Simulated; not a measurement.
# TbPIr2: one candidate of a structure search

Aim: relax a trial structure of TbPIr2 and see where it ends.

Program: an electronic-structure code. Level of theory: DFT PBE, scalar-relativistic, plane waves, PAW; 4f electrons in the core of a trivalent norm-conserving potential. These are calculated values, not measurements.

### Step 1. The structure to begin with

Symmetry: Cmmm, No. 65, orthorhombic system. The conventional cell has a = 4.267 Å, b = 4.606 Å, c = 8.704 Å, α = 90.00°, β = 90.00°, γ = 90.00°. Around Tb (site symmetry mmm) lie 2 Ir at 2.44 Å. Around P (site symmetry mmm) lie 2 Ir at 1.91 Å. Ir (site symmetry mm2) has 1 P at 1.91 Å in its first shell of neighbours.

Coordinates:

```cif
data_structure
_symmetry_space_group_name_H-M 'P 1'
_symmetry_Int_Tables_number 1
_cell_length_a 3.1392
_cell_length_b 3.1392
_cell_length_c 8.7043
_cell_angle_alpha 90.000
_cell_angle_beta 90.000
_cell_angle_gamma 94.371
_cell_volume 85.53
loop_
_atom_site_label
_atom_site_type_symbol
_atom_site_fract_x
_atom_site_fract_y
_atom_site_fract_z
_atom_site_occupancy
Tb1 Tb 0.50000 0.50000 0.00000 1
P1 P 0.50000 0.50000 0.50000 1
Ir1 Ir 0.50000 0.50000 0.28039 1
Ir2 Ir 0.50000 0.50000 0.71961 1
```

A structure generator made this guess: random cell by space group and Wyckoff sites (Cmmm, No. 65). The dimensions are guesses.

### Step 2. The guess as it stands, on a coarse mesh

Input file input.yaml:

```yaml
crystal:
  lattice:
    - [2.13348105, -2.30279532, 0.0]
    - [2.13348105, 2.30279532, 0.0]
    - [0.0, 0.0, 8.70428729]
  atoms:
    - { symbol: Tb, position: [0.5, 0.5, 0.0] }
    - { symbol: P, position: [0.5, 0.5, 0.5] }
    - { symbol: Ir, position: [0.5, 0.5, 0.28038957] }
    - { symbol: Ir, position: [0.5, 0.5, 0.71961043] }
basis:
  ecutwfc: 690
kpoints:
  mp_grid: { grid: [6, 6, 2] }
hamiltonian:
  xc: pbe
  pseudopotentials:
    kind: paw
    paw: { Tb: "pseudopotentials/pbe/nc/lanthanide_3plus/Tb.nc.paw" }
scf:
  occupations: { method: gaussian, width: 0.1 }
  lower_state_search: "off"
output:
  forces: true
  stress: true
  eigenvalues: true
```

The run is started by

```bash
$ dft run input.yaml --threads 1 --pin off --max-ram 2560MiB --backend cpu --events-out ev --progress --plain --runs-dir out
```

Standard output (excerpt; [...] marks lines left out):

```text
[...]
SCF converged after 8 iterations
Free energy (F): -25781.325791 eV
[...]
E sigma→0 (E₀):  -25781.317621 eV
Entropy (-TS):   -0.016340 eV (-4.085 meV/atom)
Fermi energy:    13.055106 eV
[...]
--- Forces (eV/Å), atoms counted from 1 ---
  atom   1  Tb     0.00000000     0.00000000     0.00000000
  atom   2  P      0.00000000     0.00000000     0.00000000
  atom   3  Ir     0.00000000     0.00000000    -4.89007055
  atom   4  Ir     0.00000000     0.00000000     4.89007055
[...]
--- Stress (GPa, compression-positive) ---
       -9.315999       0.000000       0.000000
        0.000000     -10.898821       0.000000
        0.000000       0.000000      73.251085
  P = ⅓ Tr σ = 17.6788 GPa (176.788 kbar)
--- Band table (eV; the first three rows and the last of 26) ---
[...]
```

Wall time 8.3 s (1 thread of Arm Neoverse V1, shared host); peak memory 0.4 GiB.

Read-out: pressure 17.7 GPa, largest force 4.89 eV/Å, gap on this mesh none (metal). A cheap, loose relaxation comes first.

### Step 3. Rough relaxation on the coarse mesh

Changes to input.yaml since step 2:

```diff
@@ -26 +26,6 @@
   eigenvalues: true
+relax:
+  adjacent_minimum: "off"
+  f_tol: 0.04
+  max_steps: 70
+  cell: { stress_tol: 0.4 }
```

The run is started by

```bash
$ dft run input.yaml --threads 1 --pin off --max-ram 2560MiB --backend cpu --events-out ev --progress --plain --runs-dir out
```

Standard output:

```text
Warning: RAYON_NUM_THREADS=1 ignored (pool sized by the plan → 1); use --threads N
Tb: read from a norm-conserving record beside PAW files; such a site has no one-centre terms, and under a hybrid no exact exchange with its core (scaled_semilocal), whatever hamiltonian.pseudopotentials.frozen_core_exchange says
Engine: dft, aarch64-unknown-linux-gnu
Pseudopotentials: kind: paw
Pseudopotential: Tb, nc, valence charge 11, recommended cutoff 680.284656 eV (normal), <dir>
Pseudopotential: P, paw, valence charge 5, recommended cutoff 420 eV (normal), P.paw
Pseudopotential: Ir, paw, valence charge 17, recommended cutoff 420 eV (normal), Ir.paw
Functional definition: PBE
  parameter kappa = 0.804
  parameter beta = 0.06672455060314922
  exchange = pbe_x(kappa = kappa, mu = beta*pi^2/3)
  correlation = pbe_c(beta = beta)
Crystal: 4 atoms, lattice volume = 85.528 Å³
Basis set: ecut = 690 eV, 3521 PW (Γ), exchange–correlation on 54×54×150 points (8 copies of the dense FFT grid, shifted against one another)
Bands: 30, of which v1, the nominal top of the filled ones, is band 25 counted from 1 (24 counted from 0)
Symmetry: 8 space group operations
Space group: Cmmm (ITA 65), of the structure as read, at distance tolerance 4.4e-5 Å
k-points: 26 of 72
Non-local potential: Tb, projectors of the file, l = 0: 2, l = 1: 2, l = 2: 2, l = 3: 1
Non-local potential: P, projectors of the file, l = 0: 2, l = 1: 2, l = 2: 2
Non-local potential: Ir, projectors of the file, l = 0: 3, l = 1: 2, l = 2: 2, l = 3: 1
PAW form: soft (Blöchl's): semilocal exchange-correlation on the pseudo side does not see the compensation charge
PAW one-centre angular grid: P, 110 points (default); XC on 64 Gauss nodes
PAW one-centre angular grid: Ir, 590 points (default); XC on 64 Gauss nodes
Initial density: superposition of atomic densities (chi_scale 0.1, normalization cell, long waves kept (reshape's long-wave potential 0.01 eV rms))
Initial wavefunctions: pseudopotential atomic-orbital guess
Functional: x = pbe(κ = 0.804, μ = 0.2195149727645171), c = pbe(β = 0.06672455060314922)
SCF iter   1: F=—  HF=-25782.133392 eV  |F-HF|=—  |Δ(HF+E_count)|=         —  Δρ=5.17e-2  dr2=3.24e0  ethr=3.10e-3  ⟨swp⟩=7.1  Hψ=3427  notcnv=0
preconditioner: auto → Kerker (q_TF=auto, 2.495 Å⁻¹)  [metal: Δε(μ)=0.010 eV  Ē_g=5.646 eV  σ=0.100 eV  W_gap=0.06  n_scr=26 (ndim 8)  ℏωp=20.5 eV  f_vac=0.000  D(μ)=4.17/eV (n_scr^D=44)]
SCF iter   2: F=—  HF=-25781.636237 eV  |F-HF|=—  |Δ(HF+E_count)|=   4.97e-1  Δρ=3.01e-2  dr2=1.22e0  ethr=3.10e-3  ⟨swp⟩=1.8  Hψ=1161  notcnv=0  defer=5
SCF iter   3: F=—  HF=-25781.344729 eV  |F-HF|=—  |Δ(HF+E_count)|=   2.92e-1  Δρ=5.36e-3  dr2=1.20e-1  ethr=2.45e-3  ⟨swp⟩=2.3  Hψ=1233  notcnv=0  defer=7
SCF iter   4: F=—  HF=-25781.325829 eV  |F-HF|=—  |Δ(HF+E_count)|=   1.89e-2  Δρ=2.23e-3  dr2=1.70e-2  ethr=2.41e-4  ⟨swp⟩=2.1  Hψ=1185  notcnv=0  defer=7
SCF iter   5: F=—  HF=-25781.325378 eV  |F-HF|=—  |Δ(HF+E_count)|=   4.51e-4  Δρ=6.36e-4  dr2=5.86e-4  ethr=3.40e-5  ⟨swp⟩=2.2  Hψ=1056  notcnv=0  defer=7
SCF iter   6: F=—  HF=-25781.325768 eV  |F-HF|=—  |Δ(HF+E_count)|=   3.90e-4  Δρ=1.46e-4  dr2=1.77e-5  ethr=1.17e-6  ⟨swp⟩=2.7  Hψ=1191  notcnv=0  defer=7
SCF iter   7: F=—  HF=-25781.325790 eV  |F-HF|=—  |Δ(HF+E_count)|=   2.28e-5  Δρ=2.84e-5  dr2=9.09e-7  ethr=3.55e-8  ⟨swp⟩=2.7  Hψ=1212  notcnv=0  defer=7
SCF iter   8: F=-25781.325791 eV  HF=-25781.325791 eV  |F-HF|=9.71e-9  |Δ(HF+E_count)|=   6.24e-7  Δρ=5.64e-6  dr2=3.21e-8  ethr=2.00e-10  ⟨swp⟩=10.3  Hψ=4089  notcnv=0
SCF 1 converged in 8 iterations: F = -25781.325791 eV  dr2 = 3.21e-8
relax step   1: F+E_penalty+E_count = -25781.32579106 eV  Δ(F+E_penalty+E_count) = +0.000e0 eV  max|allowed force component| = 4.890e0 eV/Å  Δτ_max = 0.0000 Å  P = +17.679 GPa  Ω = 85.528 Å³  (8 SCF iters, dr2 threshold 1.00e-7 eV, accepted)
Crystal: 4 atoms, lattice volume = 87.435 Å³
Basis set: ecut = 690 eV, 3635 PW (Γ), exchange–correlation on 54×54×150 points (8 copies of the dense FFT grid, shifted against one another)
Initial density: handed on by an earlier stage of this run
Initial wavefunctions: those handed on with the density
iter 1 solved again at ethr=1.39e-3 eV; its pass at ethr=3.10e-3 eV (dr2=6.94e-1 eV) is discarded
SCF iter   1: F=—  HF=-25783.006691 eV  |F-HF|=—  |Δ(HF+E_count)|=         —  Δρ=1.45e-2  dr2=6.93e-1  ethr=1.39e-3  ⟨swp⟩=1.1  Hψ=4671  notcnv=0
preconditioner: auto → Kerker (q_TF=auto, 2.486 Å⁻¹)  [metal: Δε(μ)=0.036 eV  Ē_g=4.884 eV  σ=0.100 eV  W_gap=0.19  n_scr=26 (ndim 8)  ℏωp=20.2 eV  f_vac=0.001  D(μ)=3.38/eV (n_scr^D=26)]
SCF iter   2: F=—  HF=-25782.949455 eV  |F-HF|=—  |Δ(HF+E_count)|=   5.72e-2  Δρ=7.39e-3  dr2=1.53e-1  ethr=1.39e-3  ⟨swp⟩=1.4  Hψ=813  notcnv=0
SCF iter   3: F=—  HF=-25782.930936 eV  |F-HF|=—  |Δ(HF+E_count)|=   1.85e-2  Δρ=1.20e-3  dr2=1.34e-3  ethr=3.06e-4  ⟨swp⟩=2.0  Hψ=1089  notcnv=0
SCF iter   4: F=—  HF=-25782.930620 eV  |F-HF|=—  |Δ(HF+E_count)|=   3.16e-4  Δρ=4.11e-4  dr2=3.22e-4  ethr=2.69e-6  ⟨swp⟩=2.8  Hψ=1319  notcnv=0
SCF iter   5: F=—  HF=-25782.930615 eV  |F-HF|=—  |Δ(HF+E_count)|=   4.69e-6  Δρ=1.47e-4  dr2=8.20e-5  ethr=6.45e-7  ⟨swp⟩=2.2  Hψ=1093  notcnv=0
SCF iter   6: F=—  HF=-25782.930621 eV  |F-HF|=—  |Δ(HF+E_count)|=   5.48e-6  Δρ=4.11e-5  dr2=8.13e-6  ethr=1.64e-7  ⟨swp⟩=1.9  Hψ=918  notcnv=0
SCF iter   7: F=—  HF=-25782.930622 eV  |F-HF|=—  |Δ(HF+E_count)|=   1.11e-6  Δρ=1.12e-5  dr2=5.67e-7  ethr=1.63e-8  ⟨swp⟩=2.0  Hψ=1019  notcnv=0
SCF iter   8: F=-25782.930622 eV  HF=-25782.930622 eV  |F-HF|=5.18e-9  |Δ(HF+E_count)|=   6.40e-8  Δρ=3.46e-6  dr2=2.36e-8  ethr=8.00e-10  ⟨swp⟩=7.3  Hψ=3132  notcnv=0
SCF 2 converged in 8 iterations: F = -25782.930622 eV  dr2 = 2.36e-8
relax step   2: F+E_penalty+E_count = -25782.93062184 eV  Δ(F+E_penalty+E_count) = -1.605e0 eV  max|allowed force component| = 1.830e-1 eV/Å  Δτ_max = 0.0546 Å  P = +1.472 GPa  Ω = 87.435 Å³  energy of the carried Pulay correction = -6.010e-5 eV  (8 SCF iters, dr2 threshold 4.00e-7 eV, accepted)
Crystal: 4 atoms, lattice volume = 81.740 Å³
Basis set: ecut = 690 eV, 3389 PW (Γ), exchange–correlation on 54×54×150 points (8 copies of the dense FFT grid, shifted against one another)
iter 1 solved again at ethr=1.85e-3 eV; its pass at ethr=3.10e-3 eV (dr2=9.26e-1 eV) is discarded
SCF iter   1: F=—  HF=-25783.696786 eV  |F-HF|=—  |Δ(HF+E_count)|=         —  Δρ=2.03e-2  dr2=9.36e-1  ethr=1.85e-3  ⟨swp⟩=1.1  Hψ=4598  notcnv=0
preconditioner: auto → Kerker (q_TF=auto, 2.514 Å⁻¹)  [metal: Δε(μ)=0.078 eV  Ē_g=4.974 eV  σ=0.100 eV  W_gap=0.42  n_scr=18 (ndim 8)  ℏωp=20.9 eV  f_vac=0.000  D(μ)=3.05/eV (n_scr^D=26)]
SCF iter   2: F=—  HF=-25783.619349 eV  |F-HF|=—  |Δ(HF+E_count)|=   7.74e-2  Δρ=7.59e-3  dr2=1.76e-1  ethr=1.85e-3  ⟨swp⟩=1.2  Hψ=786  notcnv=0
SCF iter   3: F=—  HF=-25783.599735 eV  |F-HF|=—  |Δ(HF+E_count)|=   1.96e-2  Δρ=2.12e-3  dr2=1.13e-2  ethr=3.51e-4  ⟨swp⟩=2.0  Hψ=1093  notcnv=0
SCF iter   4: F=—  HF=-25783.597903 eV  |F-HF|=—  |Δ(HF+E_count)|=   1.83e-3  Δρ=1.22e-3  dr2=7.36e-4  ethr=2.26e-5  ⟨swp⟩=2.2  Hψ=1099  notcnv=0
SCF iter   5: F=—  HF=-25783.597741 eV  |F-HF|=—  |Δ(HF+E_count)|=   1.62e-4  Δρ=2.39e-4  dr2=1.14e-4  ethr=1.47e-6  ⟨swp⟩=2.3  Hψ=1188  notcnv=0
SCF iter   6: F=—  HF=-25783.597726 eV  |F-HF|=—  |Δ(HF+E_count)|=   1.53e-5  Δρ=7.84e-5  dr2=2.27e-5  ethr=2.28e-7  ⟨swp⟩=1.7  Hψ=898  notcnv=0
SCF iter   7: F=—  HF=-25783.597726 eV  |F-HF|=—  |Δ(HF+E_count)|=   3.26e-7  Δρ=2.65e-5  dr2=1.38e-6  ethr=4.53e-8  ⟨swp⟩=2.2  Hψ=1053  notcnv=0
SCF iter   8: F=-25783.597725 eV  HF=-25783.597726 eV  |F-HF|=2.24e-7  |Δ(HF+E_count)|=   8.01e-8  Δρ=7.77e-6  dr2=2.66e-7  ethr=8.00e-10  ⟨swp⟩=7.7  Hψ=3468  notcnv=0
SCF 3 converged in 8 iterations: F = -25783.597725 eV  dr2 = 2.66e-7
relax step   3: F+E_penalty+E_count = -25783.59772540 eV  Δ(F+E_penalty+E_count) = -6.671e-1 eV  max|allowed force component| = 3.859e-2 eV/Å  Δτ_max = 0.0167 Å  P = +1.270 GPa  Ω = 81.740 Å³  energy of the carried Pulay correction = +1.234e-4 eV  (8 SCF iters, dr2 threshold 4.00e-7 eV, accepted)
[... 13 lines left out ...]
relax step   4: F+E_penalty+E_count = -25783.87309103 eV  Δ(F+E_penalty+E_count) = -2.754e-1 eV  max|allowed force component| = 1.735e-1 eV/Å  Δτ_max = 0.0321 Å  P = +3.306 GPa  Ω = 77.095 Å³  energy of the carried Pulay correction = +2.827e-4 eV  (8 SCF iters, dr2 threshold 4.00e-7 eV, accepted)
[... 11 lines left out ...]
relax step   5: F+E_penalty+E_count = -25783.89766644 eV  Δ(F+E_penalty+E_count) = -2.458e-2 eV  max|allowed force component| = 1.838e-2 eV/Å  Δτ_max = 0.0021 Å  P = +0.794 GPa  Ω = 78.657 Å³  energy of the carried Pulay correction = +2.281e-4 eV  (6 SCF iters, dr2 threshold 4.00e-7 eV, accepted)
[... 12 lines left out ...]
relax step   6: F+E_penalty+E_count = -25783.90004107 eV  Δ(F+E_penalty+E_count) = -2.375e-3 eV  max|allowed force component| = 2.802e-2 eV/Å  Δτ_max = 0.0022 Å  P = +0.155 GPa  Ω = 79.263 Å³  energy of the carried Pulay correction = +2.072e-4 eV  (6 SCF iters, dr2 threshold 4.00e-7 eV, accepted)
[... 13 lines left out ...]
relax step   7: F+E_penalty+E_count = -25783.90027808 eV  Δ(F+E_penalty+E_count) = -2.370e-4 eV  max|allowed force component| = 2.561e-3 eV/Å  Δτ_max = 0.0001 Å  P = -0.026 GPa  Ω = 79.293 Å³  energy of the carried Pulay correction = +2.062e-4 eV  (6 SCF iters, dr2 threshold 4.00e-7 eV, accepted)
Basis set: ecut = 690 eV, 3233 PW (Γ), exchange–correlation on 50×50×180 points (8 copies of the dense FFT grid, shifted against one another)
Initial wavefunctions: pseudopotential atomic-orbital guess (no wavefunctions were taken with the density)
iter 1 solved again at ethr=1.80e-7 eV; its pass at ethr=3.10e-3 eV (dr2=9.00e-5 eV) is discarded
SCF iter   1: F=—  HF=-25783.902001 eV  |F-HF|=—  |Δ(HF+E_count)|=         —  Δρ=2.75e-4  dr2=3.02e-6  ethr=1.80e-7  ⟨swp⟩=4.5  Hψ=5730  notcnv=0
preconditioner: auto → Resta (q_TF=auto, 2.526 Å⁻¹)  ε∞=8.8  [insulator: Δε(μ)=0.203 eV  Ē_g=8.425 eV  σ=0.100 eV  W_gap=0.84  n_scr=18 (ndim 8)  ℏωp=23.5 eV  f_vac=0.000  D(μ)=0.77/eV (n_scr^D=4)  ε∞_Penn≈8.8]
SCF iter   2: F=—  HF=-25783.902078 eV  |F-HF|=—  |Δ(HF+E_count)|=   7.74e-5  Δρ=1.42e-4  dr2=8.06e-7  ethr=6.04e-9  ⟨swp⟩=2.0  Hψ=1052  notcnv=0
SCF iter   3: F=—  HF=-25783.902106 eV  |F-HF|=—  |Δ(HF+E_count)|=   2.72e-5  Δρ=3.22e-6  dr2=1.41e-8  ethr=1.61e-9  ⟨swp⟩=2.0  Hψ=1174  notcnv=0
iter 4 did not close the SCF: its close was put off for the readings that it lacked (scf_convergence_deferred on its scf_iter line)
SCF iter   4: F=-25783.902106 eV  HF=-25783.902106 eV  |F-HF|=2.76e-9  |Δ(HF+E_count)|=   1.34e-9  Δρ=1.47e-6  dr2=2.35e-10  ethr=2.82e-11  ⟨swp⟩=2.2  Hψ=1144  notcnv=0
iter 5 did not close the SCF: its close was put off for the readings that it lacked (scf_convergence_deferred on its scf_iter line)
SCF iter   5: F=-25783.902106 eV  HF=-25783.902106 eV  |F-HF|=7.28e-12  |Δ(HF+E_count)|=   2.82e-9  Δρ=1.23e-7  dr2=5.98e-12  ethr=1.00e-12  ⟨swp⟩=2.1  Hψ=1213  notcnv=0
SCF iter   6: F=-25783.902106 eV  HF=-25783.902106 eV  |F-HF|=7.28e-12  |Δ(HF+E_count)|=    0.00e0  Δρ=2.42e-8  dr2=3.53e-13  ethr=1.00e-12  ⟨swp⟩=3.3  Hψ=2564  notcnv=0
SCF 8 converged in 6 iterations: F = -25783.902106 eV  dr2 = 3.53e-13
relax step   8: F+E_penalty+E_count = -25783.90210558 eV  Δ(F+E_penalty+E_count) = -1.827e-3 eV  max|allowed force component| = 2.558e-3 eV/Å  Δτ_max = 0.0000 Å  P = +0.017 GPa  Ω = 79.293 Å³  stress off target by 2.44e-2 GPa  SCF on the basis re-selected at this cell (its energy is not comparable with the rows above)  (6 SCF iters)
basis re-selected at this cell: Δ(F+E_penalty+E_count) = -1.827e-3 eV, ΔP = +0.043 GPa vs the last step (what re-selecting the basis moved, of the pressure what is left beyond the Pulay correction that the steps carried, after the strain that the cell walked since its last selection, with what the two solves' SCF thresholds leave and, on support functions, any second-order correction that the steps lacked; it is no measure of the basis error at this ecutwfc). The dense FFT grid was sized anew with the basis: this SCF ran on 25×25×90 points, the steps before it on 27×27×75, so part of this shift can come from that change (see relax.cell in the input reference). This SCF's stress stands 2.44e-2 GPa from its target on what of the cell is left free (relax.cell.stress_tol is 4.00e-1 GPa) and its largest allowed force component is 2.56e-3 eV/Å (relax.f_tol is 4.00e-2 eV/Å): within both
SCF converged after 6 iterations
Free energy (F): -25783.902106 eV
Harris-Foulkes:  -25783.902106 eV  (|F-HF|=7.28e-12)
Internal energy: -25783.898275 eV  (E = F + TS)
E sigma→0 (E₀):  -25783.900190 eV
Entropy (-TS):   -0.003831 eV (-0.958 meV/atom)
Fermi energy:    14.401339 eV
--- Per-component energies (eV) ---
  E_band       = -541.621367
  E_kinetic    = 1601.637467
  E_local      = -4286.628490  (includes V_loc(G=0)·N_el)
  E_nonlocal   = 213.804965
  E_hartree    = 1629.563538
  E_xc         = -889.528976
  E_vxc        = -856.626839  (∫ρ·V_xc dr)
  E_paw        = -19017.139960  (= ΣΔE_a)
  E_vpaw       = -472.935503  (= ΣTr[D̂ρ^β])
  E_aug_tail   = -0.000048  (compensation charges beyond the density's cutoff)
  E_ewald      = -5035.606770
  E_smearing   = -0.003831  (= −TS)
  E_closure    = -0.000000  (closes the sum)
  Σ components = -25783.902106   (vs F -25783.902106, Δ=0.00e0)
--- Forces (eV/Å), atoms counted from 1 ---
  atom   1  Tb     0.00000000     0.00000000     0.00000000
  atom   2  P     -0.00000000     0.00000000     0.00000000
  atom   3  Ir    -0.00000000     0.00000000    -0.00255827
  atom   4  Ir     0.00000000     0.00000000     0.00255827
  max |Σ_I F_I| component: 1.06e-28 eV/Å
--- Stress (GPa, compression-positive) ---
        0.005348       0.000000      -0.000000
        0.000000       0.020529       0.000000
       -0.000000       0.000000       0.024424
  P = ⅓ Tr σ = 0.0168 GPa (0.168 kbar)
--- Band table (eV; the first three rows and the last of 26) ---
  k-point 0: bands = ["-77.2241", "-77.2239", "-34.3872", "-34.3789", "-33.8993", "-33.8993", "-33.8992", "-33.8992", "-31.3868", "-8.2477", "-6.9951", "-6.9945", "1.3294", "7.4357", "8.7544", "9.5610", "10.5618", "10.6267", "10.6318", "12.3144", "12.9278", "12.9287", "13.3388", "13.3394", "13.3670", "14.6203", "15.0933", "15.1006", "18.2374", "18.2392"]
  k-point 1: bands = ["-77.2241", "-77.2239", "-34.3838", "-34.3824", "-33.8993", "-33.8993", "-33.8992", "-33.8992", "-31.3868", "-8.2482", "-6.9951", "-6.9945", "1.3550", "7.0422", "9.1167", "9.4520", "10.5885", "10.5990", "11.2094", "12.7946", "12.8476", "12.8486", "13.2713", "13.3688", "13.4523", "13.4530", "15.0945", "15.0994", "18.0248", "18.0267"]
  k-point 2: bands = ["-77.2215", "-77.2212", "-34.3812", "-34.3732", "-33.9608", "-33.9608", "-33.8944", "-33.8944", "-31.3182", "-8.1632", "-7.6940", "-6.9344", "1.7044", "7.8316", "9.3714", "9.8969", "10.5845", "10.9608", "11.0924", "12.1549", "12.3275", "12.9356", "13.0242", "13.4081", "14.6327", "14.6373", "14.6508", "15.4987", "16.1193", "18.4811"]
  k-point 25: bands = ["-77.2027", "-77.2025", "-34.3371", "-34.3365", "-34.1183", "-34.1183", "-34.1180", "-34.1179", "-30.8339", "-9.0505", "-9.0488", "-7.5845", "5.3919", "9.3311", "9.3347", "9.4387", "10.4280", "10.5220", "11.3716", "11.3735", "11.8295", "12.9373", "12.9414", "14.9898", "16.3267", "16.3295", "16.6447", "16.6786", "16.6818", "18.3301"]
--- Relaxed structure (7 steps of the walk, 7 accepted, 1 SCFs on fresh bases) ---
  F+E_penalty+E_count = -25783.90210558 eV   max|allowed force component| = 2.558e-3 eV/Å   (the final SCF, on the basis selected at the relaxed cell)
  cell:  # Å, volume = 79.2927 Å³
    - [2.015892266060531, -2.014987705163686, 0.0]
    - [2.015892266060531, 2.014987705163686, 0.0]
    - [0.0, 0.0, 9.760302610921125]
  atoms:
    - { symbol: Tb, position: [0.5, 0.5, 0.0] }
    - { symbol: P, position: [0.5, 0.5, 0.5000000000000001] }
    - { symbol: Ir, position: [0.5, 0.5, 0.2802279995300585] }
    - { symbol: Ir, position: [0.5, 0.5, 0.7197720004699417] }
```

Wall time 71 s (1 thread of Arm Neoverse V1, shared host); peak memory 0.43 GiB.

The steps of the relaxation:

```
step  energy from step 1 (eV/cell)  largest force component (eV/Å)  pressure (GPa)  volume (Å³)
   1                        0.0000                          4.8901           17.68        85.53
   2                       -1.6048                          0.1830            1.47        87.43
   3                       -2.2719                          0.0386            1.27        81.74
   4                       -2.5473                          0.1735            3.31        77.09
   5                       -2.5719                          0.0184            0.79        78.66
   6                       -2.5743                          0.0280            0.15        79.26
   7                       -2.5745                          0.0026           -0.03        79.29
   8                       -2.5763                          0.0026            0.02        79.29
```

Step 1 is the start. Step 8 repeats the geometry before it on a plane-wave basis chosen anew for that cell, so its energy need not be comparable with the rows above.

Lengths and angles in the start's conventional setting:

|  | before | after | change |
| --- | --- | --- | --- |
| a (Å) | 4.267 | 4.032 | -5.5 % |
| b (Å) | 4.606 | 4.030 | -12.5 % |
| c (Å) | 8.704 | 9.760 | +12.1 % |
| volume (Å³/atom) | 21.38 | 19.82 | -7.3 % |
| shortest distance (Å) | 1.912 | 2.145 | +12.2 % |
| space group (0.01 Å) | Cmmm | P4/mmm | changed |

The run keeps the 8 symmetry operations of the start, so it could not have lowered the symmetry.

(Part 1 of 2 ends here.)
